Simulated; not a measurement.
# An Al vacancy in wurtzite AlN, 95 atoms, charge −3

How high is the barrier for this jump? The start is relaxed, a band joins it to the far end, and PBEsol and HSE06 are the levels used.

All numbers are computed with an electronic-structure code (PAW, plane waves).

## 1. The system as built

95 atoms (47 Al, 48 N); a = 9.341 Å, b = 10.787 Å, c = 9.967 Å, α = 90.00°, β = 90.00°, γ = 90.00°. All atoms were shaken off their sites by about 0.02 Å along each axis. Defect site 1: (0.500, 0.417, 0.498).

Steps to follow: (2) PBEsol relaxation at the single k point (¼, ¼, ¼), on 1 × NVIDIA GB300 Max-Q with 8 threads of Arm Neoverse-V2; (3) HSE06 single point at the single k point (¼, ¼, ¼), on 1 × NVIDIA GB300 Max-Q with 8 threads of Arm Neoverse-V2; (4) PBEsol band at the single k point (¼, ¼, ¼), on 1 × NVIDIA GB300 Max-Q with 8 threads of Arm Neoverse-V2; (5) HSE06 single point at the single k point (¼, ¼, ¼), on 1 × NVIDIA GB300 Max-Q with 8 threads of Arm Neoverse-V2.

## 2. Relaxation of the positions (PBEsol)

The input, in.yaml:

```yaml
crystal:
  lattice:
    - [9.341448, 0.000000, 0.000000]
    - [0.000000, 10.786575, 0.000000]
    - [0.000000, 0.000000, 9.967057]
  atoms:
    - { symbol: Al, position: [0.163763, 0.082169, 0.247887] }
    - { symbol: Al, position: [0.164203, 0.080420, 0.749245] }
    - { symbol: Al, position: [0.998284, 0.335927, 0.249188] }
    - { symbol: Al, position: [0.001654, 0.335258, 0.746641] }
    - { symbol: Al, position: [0.498377, 0.083609, 0.248631] }
    - { symbol: Al, position: [0.496824, 0.083326, 0.746939] }
    - { symbol: Al, position: [0.332903, 0.334471, 0.251164] }
    - { symbol: Al, position: [0.334608, 0.331520, 0.751487] }
    - { symbol: Al, position: [0.166975, 0.583120, 0.249830] }
    - { symbol: Al, position: [0.165203, 0.581209, 0.749561] }
    - { symbol: Al, position: [0.001429, 0.833290, 0.246977] }
    - { symbol: Al, position: [0.004444, 0.833523, 0.751079] }
    - { symbol: Al, position: [0.835906, 0.081966, 0.248765] }
    - { symbol: Al, position: [0.836516, 0.085700, 0.747540] }
    - { symbol: Al, position: [0.666823, 0.335254, 0.250919] }
    - { symbol: Al, position: [0.666204, 0.329970, 0.745955] }
    - { symbol: Al, position: [0.500137, 0.582850, 0.249868] }
    - { symbol: Al, position: [0.500793, 0.583169, 0.746697] }
    - { symbol: Al, position: [0.334850, 0.832509, 0.247196] }
    - { symbol: Al, position: [0.333065, 0.835518, 0.746326] }
    - { symbol: Al, position: [0.831124, 0.580787, 0.250792] }
    - { symbol: Al, position: [0.835199, 0.582665, 0.750446] }
    - { symbol: Al, position: [0.665064, 0.832457, 0.249428] }
    - { symbol: Al, position: [0.668246, 0.832857, 0.748448] }
    - { symbol: Al, position: [0.999160, 0.166838, 0.499379] }
    - { symbol: Al, position: [0.000817, 0.164423, 0.003079] }
    - { symbol: Al, position: [0.328470, 0.168668, 0.498697] }
    - { symbol: Al, position: [0.337433, 0.161900, 0.999356] }
    - { symbol: Al, position: [0.166796, 0.414585, 0.499774] }
    - { symbol: Al, position: [0.165998, 0.419720, 0.000527] }
    - { symbol: Al, position: [0.001181, 0.667033, 0.497194] }
    - { symbol: Al, position: [0.003068, 0.665359, 0.998577] }
    - { symbol: Al, position: [0.667164, 0.167284, 0.497678] }
    - { symbol: Al, position: [0.662661, 0.164983, 0.997745] }
    - { symbol: Al, position: [0.498490, 0.419813, 0.001339] }
    - { symbol: Al, position: [0.327905, 0.664413, 0.502909] }
    - { symbol: Al, position: [0.333075, 0.669277, 0.999381] }
    - { symbol: Al, position: [0.165122, 0.918119, 0.501049] }
    - { symbol: Al, position: [0.167692, 0.914899, 0.995492] }
    - { symbol: Al, position: [0.831722, 0.417045, 0.499652] }
    - { symbol: Al, position: [0.833175, 0.418387, 0.000253] }
    - { symbol: Al, position: [0.667410, 0.666526, 0.496090] }
    - { symbol: Al, position: [0.667940, 0.663881, 0.998011] }
    - { symbol: Al, position: [0.499712, 0.919658, 0.500095] }
    - { symbol: Al, position: [0.500156, 0.914689, 0.997963] }
    - { symbol: Al, position: [0.835696, 0.917957, 0.493423] }
    - { symbol: Al, position: [0.830493, 0.916131, 0.995688] }
    - { symbol: N, position: [0.002483, 0.165106, 0.191280] }
    - { symbol: N, position: [0.998549, 0.165580, 0.685282] }
    - { symbol: N, position: [0.328771, 0.166517, 0.190601] }
    - { symbol: N, position: [0.335357, 0.166431, 0.690021] }
    - { symbol: N, position: [0.169709, 0.416194, 0.189065] }
    - { symbol: N, position: [0.165707, 0.418366, 0.686482] }
    - { symbol: N, position: [0.996416, 0.665660, 0.187639] }
    - { symbol: N, position: [0.003941, 0.667075, 0.691051] }
    - { symbol: N, position: [0.664134, 0.166490, 0.189595] }
    - { symbol: N, position: [0.664910, 0.167398, 0.690828] }
    - { symbol: N, position: [0.499080, 0.417494, 0.190926] }
    - { symbol: N, position: [0.498823, 0.416824, 0.692354] }
    - { symbol: N, position: [0.329704, 0.665427, 0.191406] }
    - { symbol: N, position: [0.334135, 0.666471, 0.688064] }
    - { symbol: N, position: [0.165810, 0.917685, 0.187549] }
    - { symbol: N, position: [0.169237, 0.917516, 0.688338] }
    - { symbol: N, position: [0.831660, 0.416993, 0.193518] }
    - { symbol: N, position: [0.833907, 0.417825, 0.690163] }
    - { symbol: N, position: [0.663896, 0.667500, 0.188350] }
    - { symbol: N, position: [0.666879, 0.664074, 0.684794] }
    - { symbol: N, position: [0.497460, 0.915256, 0.191145] }
    - { symbol: N, position: [0.498948, 0.919272, 0.689807] }
    - { symbol: N, position: [0.835254, 0.917630, 0.189312] }
    - { symbol: N, position: [0.830817, 0.914273, 0.690763] }
    - { symbol: N, position: [0.166765, 0.085224, 0.437741] }
    - { symbol: N, position: [0.164132, 0.085892, 0.941395] }
    - { symbol: N, position: [0.002066, 0.332909, 0.438943] }
    - { symbol: N, position: [0.999256, 0.331529, 0.938162] }
    - { symbol: N, position: [0.503386, 0.085571, 0.444380] }
    - { symbol: N, position: [0.501243, 0.083635, 0.939559] }
    - { symbol: N, position: [0.334450, 0.336342, 0.441332] }
    - { symbol: N, position: [0.333578, 0.335881, 0.940060] }
    - { symbol: N, position: [0.168170, 0.585257, 0.440548] }
    - { symbol: N, position: [0.163592, 0.583111, 0.939534] }
    - { symbol: N, position: [0.999721, 0.830073, 0.440317] }
    - { symbol: N, position: [0.997913, 0.831597, 0.937340] }
    - { symbol: N, position: [0.833093, 0.082704, 0.435963] }
    - { symbol: N, position: [0.833699, 0.084920, 0.937573] }
    - { symbol: N, position: [0.666524, 0.332881, 0.441120] }
    - { symbol: N, position: [0.666842, 0.333081, 0.941396] }
    - { symbol: N, position: [0.500409, 0.584629, 0.440830] }
    - { symbol: N, position: [0.498640, 0.581975, 0.938549] }
    - { symbol: N, position: [0.334188, 0.833208, 0.439616] }
    - { symbol: N, position: [0.334521, 0.837094, 0.942300] }
    - { symbol: N, position: [0.829349, 0.582749, 0.439644] }
    - { symbol: N, position: [0.833519, 0.583525, 0.939918] }
    - { symbol: N, position: [0.670140, 0.831973, 0.441644] }
    - { symbol: N, position: [0.670814, 0.834420, 0.935125] }
  symmetry: { detect: false }
kpoints:
  mp_grid: { grid: [1, 1, 1], shift: [0.25, 0.25, 0.25] }
hamiltonian:
  xc: pbesol
total_charge: -3
scf:
  occupations: { method: fermi_dirac, width: 0.01 }
relax:
  f_tol: 0.03
  max_steps: 80
  escape_saddle: false
  adjacent_minimum: "off"
output:
  forces: true
  eigenvalues: true
  populations: true
  charged_corrections: { epsilon: 8.5 }
```

Launch:

```console
> dft run in.yaml --threads 8 --pin off --max-ram 118750MiB --runs-dir r --events-out ev --progress --plain --backend cuda --devices 0,
```

From the report of the run (the log itself wasn't saved):

| item | value |
| --- | --- |
| plane waves | 19611 |
| k points | 1 |
| bands | 287 |
| electrons | 384 |
| SCF iterations of the last step | 6 |
| free energy (eV) | -42928.3674 |
| E at zero smearing (eV) | -42928.3674 |
| Fermi energy (eV) | 9.941 |
| largest force (eV/Å) | 0.020 on atom 18 |
| monopole term (eV) | 2.148 |

Wall time 6.6 s (1 × NVIDIA GB300 Max-Q with 8 threads of Arm Neoverse-V2, shared host); peak host memory 2 GiB.

Step by step:

| accepted step | energy change (eV) | largest force component (eV/Å) | SCF cycles |
| --- | --- | --- | --- |
| 1 | 0.000 | 3.178 | 6 |
| 2 | -2.646 | 1.603 | 6 |
| 3 | -3.529 | 0.244 | 6 |
| 4 | -3.554 | 0.072 | 6 |
| 5 | -3.556 | 0.017 | 6 |

Largest shifts, less the median shift:

| atom | shift (Å) | dx | dy | dz |
| --- | --- | --- | --- | --- |
| N59 | 0.293 | 0.008 | 0.001 | 0.293 |
| N78 | 0.225 | -0.162 | -0.129 | -0.086 |
| N88 | 0.212 | -0.006 | 0.193 | -0.086 |
| N86 | 0.193 | 0.148 | -0.092 | -0.084 |
| Al35 | 0.164 | 0.012 | -0.033 | -0.160 |
| Al36 | 0.098 | 0.080 | 0.007 | -0.057 |
| N58 | 0.097 | 0.006 | -0.006 | -0.097 |
| N89 | 0.081 | 0.010 | 0.078 | 0.017 |

The shell about the vacant site (Å):

| atom | before (Å) | after (Å) | own shift (Å) |
| --- | --- | --- | --- |
| N86 | 1.888 | 2.081 | 0.196 |
| N78 | 1.862 | 2.084 | 0.225 |
| N88 | 1.901 | 2.110 | 0.211 |
| N59 | 1.932 | 2.224 | 0.292 |
| Al15 | 3.048 | 3.026 | 0.032 |
| Al7 | 3.050 | 3.027 | 0.029 |
| Al17 | 3.058 | 3.030 | 0.029 |
| Al16 | 3.061 | 3.039 | 0.048 |

Spacing of the frontier levels at the single k point (¼, ¼, ¼): 3.49 eV (8.195 to 11.688 eV).

## 3. HSE06 single point

The input, in.yaml:

```yaml
crystal:
  lattice:
    - [9.341448, 0.000000, 0.000000]
    - [0.000000, 10.786575, 0.000000]
    - [0.000000, 0.000000, 9.967057]
  atoms:
    - { symbol: Al, position: [0.167512, 0.084794, 0.251428] }
    - { symbol: Al, position: [0.166472, 0.083950, 0.748275] }
    - { symbol: Al, position: [0.999822, 0.335203, 0.252359] }
    - { symbol: Al, position: [0.999829, 0.334559, 0.747069] }
    - { symbol: Al, position: [0.499825, 0.083303, 0.249802] }
    - { symbol: Al, position: [0.499837, 0.083967, 0.747374] }
    - { symbol: Al, position: [0.335812, 0.334542, 0.252166] }
    - { symbol: Al, position: [0.335110, 0.334137, 0.745987] }
    - { symbol: Al, position: [0.167144, 0.582707, 0.249430] }
    - { symbol: Al, position: [0.167650, 0.582515, 0.747531] }
    - { symbol: Al, position: [0.999842, 0.833304, 0.249844] }
    - { symbol: Al, position: [0.999839, 0.832468, 0.749692] }
    - { symbol: Al, position: [0.832153, 0.084793, 0.251425] }
    - { symbol: Al, position: [0.833192, 0.083953, 0.748273] }
    - { symbol: Al, position: [0.663835, 0.334553, 0.252176] }
    - { symbol: Al, position: [0.664543, 0.334144, 0.745950] }
    - { symbol: Al, position: [0.499852, 0.580895, 0.251857] }
    - { symbol: Al, position: [0.499843, 0.581553, 0.745862] }
    - { symbol: Al, position: [0.333209, 0.831718, 0.251056] }
    - { symbol: Al, position: [0.333044, 0.832979, 0.748266] }
    - { symbol: Al, position: [0.832547, 0.582717, 0.249429] }
    - { symbol: Al, position: [0.832052, 0.582527, 0.747528] }
    - { symbol: Al, position: [0.666471, 0.831716, 0.251052] }
    - { symbol: Al, position: [0.666644, 0.832986, 0.748263] }
    - { symbol: Al, position: [0.999839, 0.169528, 0.497608] }
    - { symbol: Al, position: [0.999850, 0.167696, 0.999625] }
    - { symbol: Al, position: [0.333610, 0.169991, 0.496840] }
    - { symbol: Al, position: [0.332750, 0.166531, 0.999037] }
    - { symbol: Al, position: [0.171863, 0.415096, 0.496926] }
    - { symbol: Al, position: [0.166427, 0.416024, 0.999058] }
    - { symbol: Al, position: [0.999877, 0.664931, 0.498808] }
    - { symbol: Al, position: [0.999867, 0.665517, 0.999180] }
    - { symbol: Al, position: [0.666114, 0.169996, 0.496823] }
    - { symbol: Al, position: [0.666967, 0.166538, 0.999042] }
    - { symbol: Al, position: [0.499855, 0.416661, 0.985061] }
    - { symbol: Al, position: [0.336547, 0.664901, 0.497044] }
    - { symbol: Al, position: [0.333348, 0.667028, 0.998974] }
    - { symbol: Al, position: [0.165167, 0.916738, 0.499730] }
    - { symbol: Al, position: [0.166360, 0.916931, 0.999870] }
    - { symbol: Al, position: [0.827852, 0.415116, 0.496912] }
    - { symbol: Al, position: [0.833281, 0.416024, 0.999050] }
    - { symbol: Al, position: [0.663195, 0.664909, 0.497043] }
    - { symbol: Al, position: [0.666400, 0.667025, 0.998960] }
    - { symbol: Al, position: [0.499860, 0.915537, 0.498079] }
    - { symbol: Al, position: [0.499862, 0.916732, 0.999332] }
    - { symbol: Al, position: [0.834551, 0.916733, 0.499719] }
    - { symbol: Al, position: [0.833353, 0.916931, 0.999866] }
    - { symbol: N, position: [0.999834, 0.167448, 0.190749] }
    - { symbol: N, position: [0.999841, 0.167013, 0.689835] }
    - { symbol: N, position: [0.333858, 0.164538, 0.188036] }
    - { symbol: N, position: [0.332625, 0.165022, 0.689671] }
    - { symbol: N, position: [0.165348, 0.417778, 0.187990] }
    - { symbol: N, position: [0.166048, 0.417052, 0.689667] }
    - { symbol: N, position: [0.999856, 0.667144, 0.189763] }
    - { symbol: N, position: [0.999857, 0.666620, 0.690277] }
    - { symbol: N, position: [0.665818, 0.164547, 0.188045] }
    - { symbol: N, position: [0.667058, 0.165024, 0.689640] }
    - { symbol: N, position: [0.499842, 0.416828, 0.181040] }
    - { symbol: N, position: [0.499816, 0.416756, 0.721600] }
    - { symbol: N, position: [0.331067, 0.667155, 0.187819] }
    - { symbol: N, position: [0.332159, 0.667918, 0.689646] }
    - { symbol: N, position: [0.166350, 0.917035, 0.190418] }
    - { symbol: N, position: [0.165462, 0.916475, 0.691222] }
    - { symbol: N, position: [0.834314, 0.417781, 0.187990] }
    - { symbol: N, position: [0.833648, 0.417072, 0.689661] }
    - { symbol: N, position: [0.668644, 0.667158, 0.187797] }
    - { symbol: N, position: [0.667543, 0.667928, 0.689643] }
    - { symbol: N, position: [0.499848, 0.915347, 0.190238] }
    - { symbol: N, position: [0.499851, 0.916194, 0.689935] }
    - { symbol: N, position: [0.833344, 0.917035, 0.190416] }
    - { symbol: N, position: [0.834237, 0.916484, 0.691208] }
    - { symbol: N, position: [0.164252, 0.080857, 0.441390] }
    - { symbol: N, position: [0.165269, 0.082593, 0.939681] }
    - { symbol: N, position: [0.999809, 0.336319, 0.442025] }
    - { symbol: N, position: [0.999840, 0.333219, 0.938505] }
    - { symbol: N, position: [0.499838, 0.081295, 0.440094] }
    - { symbol: N, position: [0.499851, 0.082669, 0.938722] }
    - { symbol: N, position: [0.317240, 0.324225, 0.432474] }
    - { symbol: N, position: [0.328000, 0.330296, 0.940255] }
    - { symbol: N, position: [0.166092, 0.584252, 0.439824] }
    - { symbol: N, position: [0.166367, 0.583493, 0.938671] }
    - { symbol: N, position: [0.999850, 0.831884, 0.440616] }
    - { symbol: N, position: [0.999845, 0.832776, 0.940755] }
    - { symbol: N, position: [0.835424, 0.080865, 0.441382] }
    - { symbol: N, position: [0.834419, 0.082592, 0.939670] }
    - { symbol: N, position: [0.682452, 0.324248, 0.432478] }
    - { symbol: N, position: [0.671701, 0.330303, 0.940228] }
    - { symbol: N, position: [0.499863, 0.602390, 0.431969] }
    - { symbol: N, position: [0.499863, 0.589096, 0.940082] }
    - { symbol: N, position: [0.330111, 0.835812, 0.441181] }
    - { symbol: N, position: [0.332530, 0.834554, 0.939532] }
    - { symbol: N, position: [0.833658, 0.584313, 0.439819] }
    - { symbol: N, position: [0.833360, 0.583495, 0.938656] }
    - { symbol: N, position: [0.669587, 0.835815, 0.441166] }
    - { symbol: N, position: [0.667164, 0.834559, 0.939521] }
  symmetry: { detect: false }
kpoints:
  mp_grid: { grid: [1, 1, 1], shift: [0.25, 0.25, 0.25] }
hamiltonian:
  xc: hse06
total_charge: -3
scf:
  occupations: { method: fermi_dirac, width: 0.01 }
output:
  forces: true
  eigenvalues: true
  populations: true
  charged_corrections: { epsilon: 8.5 }
  eigenstates: { kpoints: [[0.25, 0.25, 0.25]], e_range: [-6.0, 6.0], localisation: true }
```

Launch:

```console
> dft run in.yaml --threads 8 --pin off --max-ram 118750MiB --runs-dir r --events-out ev --progress --plain --backend cuda --devices 0,
```

From the report of the run (the log itself wasn't saved):

| item | value |
| --- | --- |
| plane waves | 19611 |
| k points | 1 |
| bands | 287 |
| electrons | 384 |
| SCF iterations | 16 |
| outer exchange loops | 2 |
| free energy (eV) | -43814.9964 |
| E at zero smearing (eV) | -43814.9964 |
| Fermi energy (eV) | 9.895 |
| largest force (eV/Å) | 0.176 on atom 86 |
| monopole term (eV) | 2.148 |

Wall time 21 s (1 × NVIDIA GB300 Max-Q with 8 threads of Arm Neoverse-V2, shared host); peak host memory 3.6 GiB.

Spacing of the frontier levels at the single k point (¼, ¼, ¼): 4.87 eV (7.460 to 12.331 eV).

Frontier states and how far they spread:

| level (eV) | spin | filling | atoms sharing it | main element | its share | largest atom |
| --- | --- | --- | --- | --- | --- | --- |
| -0.26 | both | 2.00 | 6.5 | N | 0.87 | N59 (0.24) |
| -0.21 | both | 2.00 | 3.9 | N | 0.88 | N88 (0.46) |
| 0.00 | both | 2.00 | 4.8 | N | 0.88 | N86 (0.32) |
| 4.87 | both | 0.00 | 87.9 | N | 0.58 | – |
| 5.07 | both | 0.00 | 81.2 | Al | 0.58 | – |
| 5.17 | both | 0.00 | 72.5 | Al | 0.57 | – |
| 5.23 | both | 0.00 | 68.8 | Al | 0.57 | – |
| 5.26 | both | 0.00 | 74.3 | Al | 0.58 | – |

The largest force by HSE06 is 0.18 eV/Å, on N86: the geometry is not this level's minimum.

## 4. Elastic band between the two sites

The input, in.yaml:

```yaml
crystal:
  lattice:
    - [9.341448, 0.000000, 0.000000]
    - [0.000000, 10.786575, 0.000000]
    - [0.000000, 0.000000, 9.967057]
  atoms:
    - { symbol: Al, position: [0.167512, 0.084794, 0.251428] }
    - { symbol: Al, position: [0.166472, 0.083950, 0.748275] }
    - { symbol: Al, position: [0.999822, 0.335203, 0.252359] }
    - { symbol: Al, position: [0.999829, 0.334559, 0.747069] }
    # ... 2 atom lines left out here ...
    - { symbol: Al, position: [0.335812, 0.334542, 0.252166] }
    # ... 7 atom lines left out here ...
    - { symbol: Al, position: [0.663835, 0.334553, 0.252176] }
    - { symbol: Al, position: [0.664543, 0.334144, 0.745950] }
    - { symbol: Al, position: [0.499852, 0.580895, 0.251857] }
    - { symbol: Al, position: [0.499843, 0.581553, 0.745862] }
    # ... 40 atom lines left out here ...
    - { symbol: N, position: [0.499816, 0.416756, 0.721600] }
    # ... 18 atom lines left out here ...
    - { symbol: N, position: [0.317240, 0.324225, 0.432474] }
    # ... 7 atom lines left out here ...
    - { symbol: N, position: [0.682452, 0.324248, 0.432478] }
    # ... 1 atom line left out here ...
    - { symbol: N, position: [0.499863, 0.602390, 0.431969] }
    # ... 7 atom lines left out here ...
  symmetry: { detect: false }
kpoints:
  mp_grid: { grid: [1, 1, 1], shift: [0.25, 0.25, 0.25] }
hamiltonian:
  xc: pbesol
total_charge: -3
scf:
  occupations: { method: fermi_dirac, width: 0.01 }
neb:
  images: 5
  f_tol: 0.06
  max_iterations: 90
  relax_end_points: true
  final_atoms:
    - { symbol: Al, position: [0.167512, 0.084794, 0.251428] }
    - { symbol: Al, position: [0.166472, 0.083950, 0.748275] }
    - { symbol: Al, position: [0.999822, 0.335203, 0.252359] }
    - { symbol: Al, position: [0.999829, 0.334559, 0.747069] }
    # ... 2 atom lines left out here ...
    - { symbol: Al, position: [0.335812, 0.334542, 0.252166] }
    # ... 7 atom lines left out here ...
    - { symbol: Al, position: [0.663835, 0.334553, 0.252176] }
    - { symbol: Al, position: [0.500000, 0.416670, 0.498500] }
    - { symbol: Al, position: [0.499852, 0.580895, 0.251857] }
    - { symbol: Al, position: [0.499843, 0.581553, 0.745862] }
    # ... 40 atom lines left out here ...
    - { symbol: N, position: [0.499816, 0.416756, 0.721600] }
    # ... 18 atom lines left out here ...
    - { symbol: N, position: [0.317240, 0.324225, 0.432474] }
    # ... 7 atom lines left out here ...
    - { symbol: N, position: [0.682452, 0.324248, 0.432478] }
    # ... 1 atom line left out here ...
    - { symbol: N, position: [0.499863, 0.602390, 0.431969] }
    # ... 7 atom lines left out here ...
```

Launch:

```console
> dft run in.yaml --threads 8 --pin off --max-ram 118750MiB --runs-dir r --events-out ev --progress --plain --backend cuda --devices 0,
```

Only the run's report was kept, not its log:

| item | value |
| --- | --- |
| plane waves | 19611 |
| k points | 1 |
| bands | 287 |
| electrons | 384 |
| SCF iterations of the last step | 6 |
| free energy (eV) | -42926.0637 |
| E at zero smearing (eV) | -42926.0637 |
| Fermi energy (eV) | 9.783 |
| largest force (eV/Å) | 0.018 on atom 16 |

Run time: 44 s. Hardware: 1 × NVIDIA GB300 Max-Q with 8 threads of Arm Neoverse-V2, shared host; peak host memory 2.6 GiB.

Images of the final band:

| image | path (Å) | energy (eV) | Al16: x | y | z (Å) |
| --- | --- | --- | --- | --- | --- |
| 0 | 0.00 | 0.000 | 6.208 | 3.604 | 7.434 |
| 1 | 0.56 | 0.516 | 6.133 | 3.643 | 6.977 |
| 2 | 1.12 | 0.787 | 6.036 | 3.697 | 6.494 |
| 3 | 1.68 | 1.511 | 5.784 | 3.846 | 6.138 |
| 4 | 2.23 | 2.304 | 5.439 | 4.041 | 5.787 |
| 5 | 2.95 | 0.927 | 4.999 | 4.298 | 5.358 |
| 6 | 3.66 | 0.001 | 4.695 | 4.481 | 5.006 |

At the highest image the nearest atoms to Al16 are N59 at 1.74 Å, N86 at 1.84 Å, N65 at 2.55 Å, N57 at 2.57 Å, Al33 at 2.65 Å.

The barrier read from these images is 2.30 eV, at the single k point (¼, ¼, ¼) in a cell of 95 atoms; the order of the top was left open.

(Continued in part 2 of 2.)
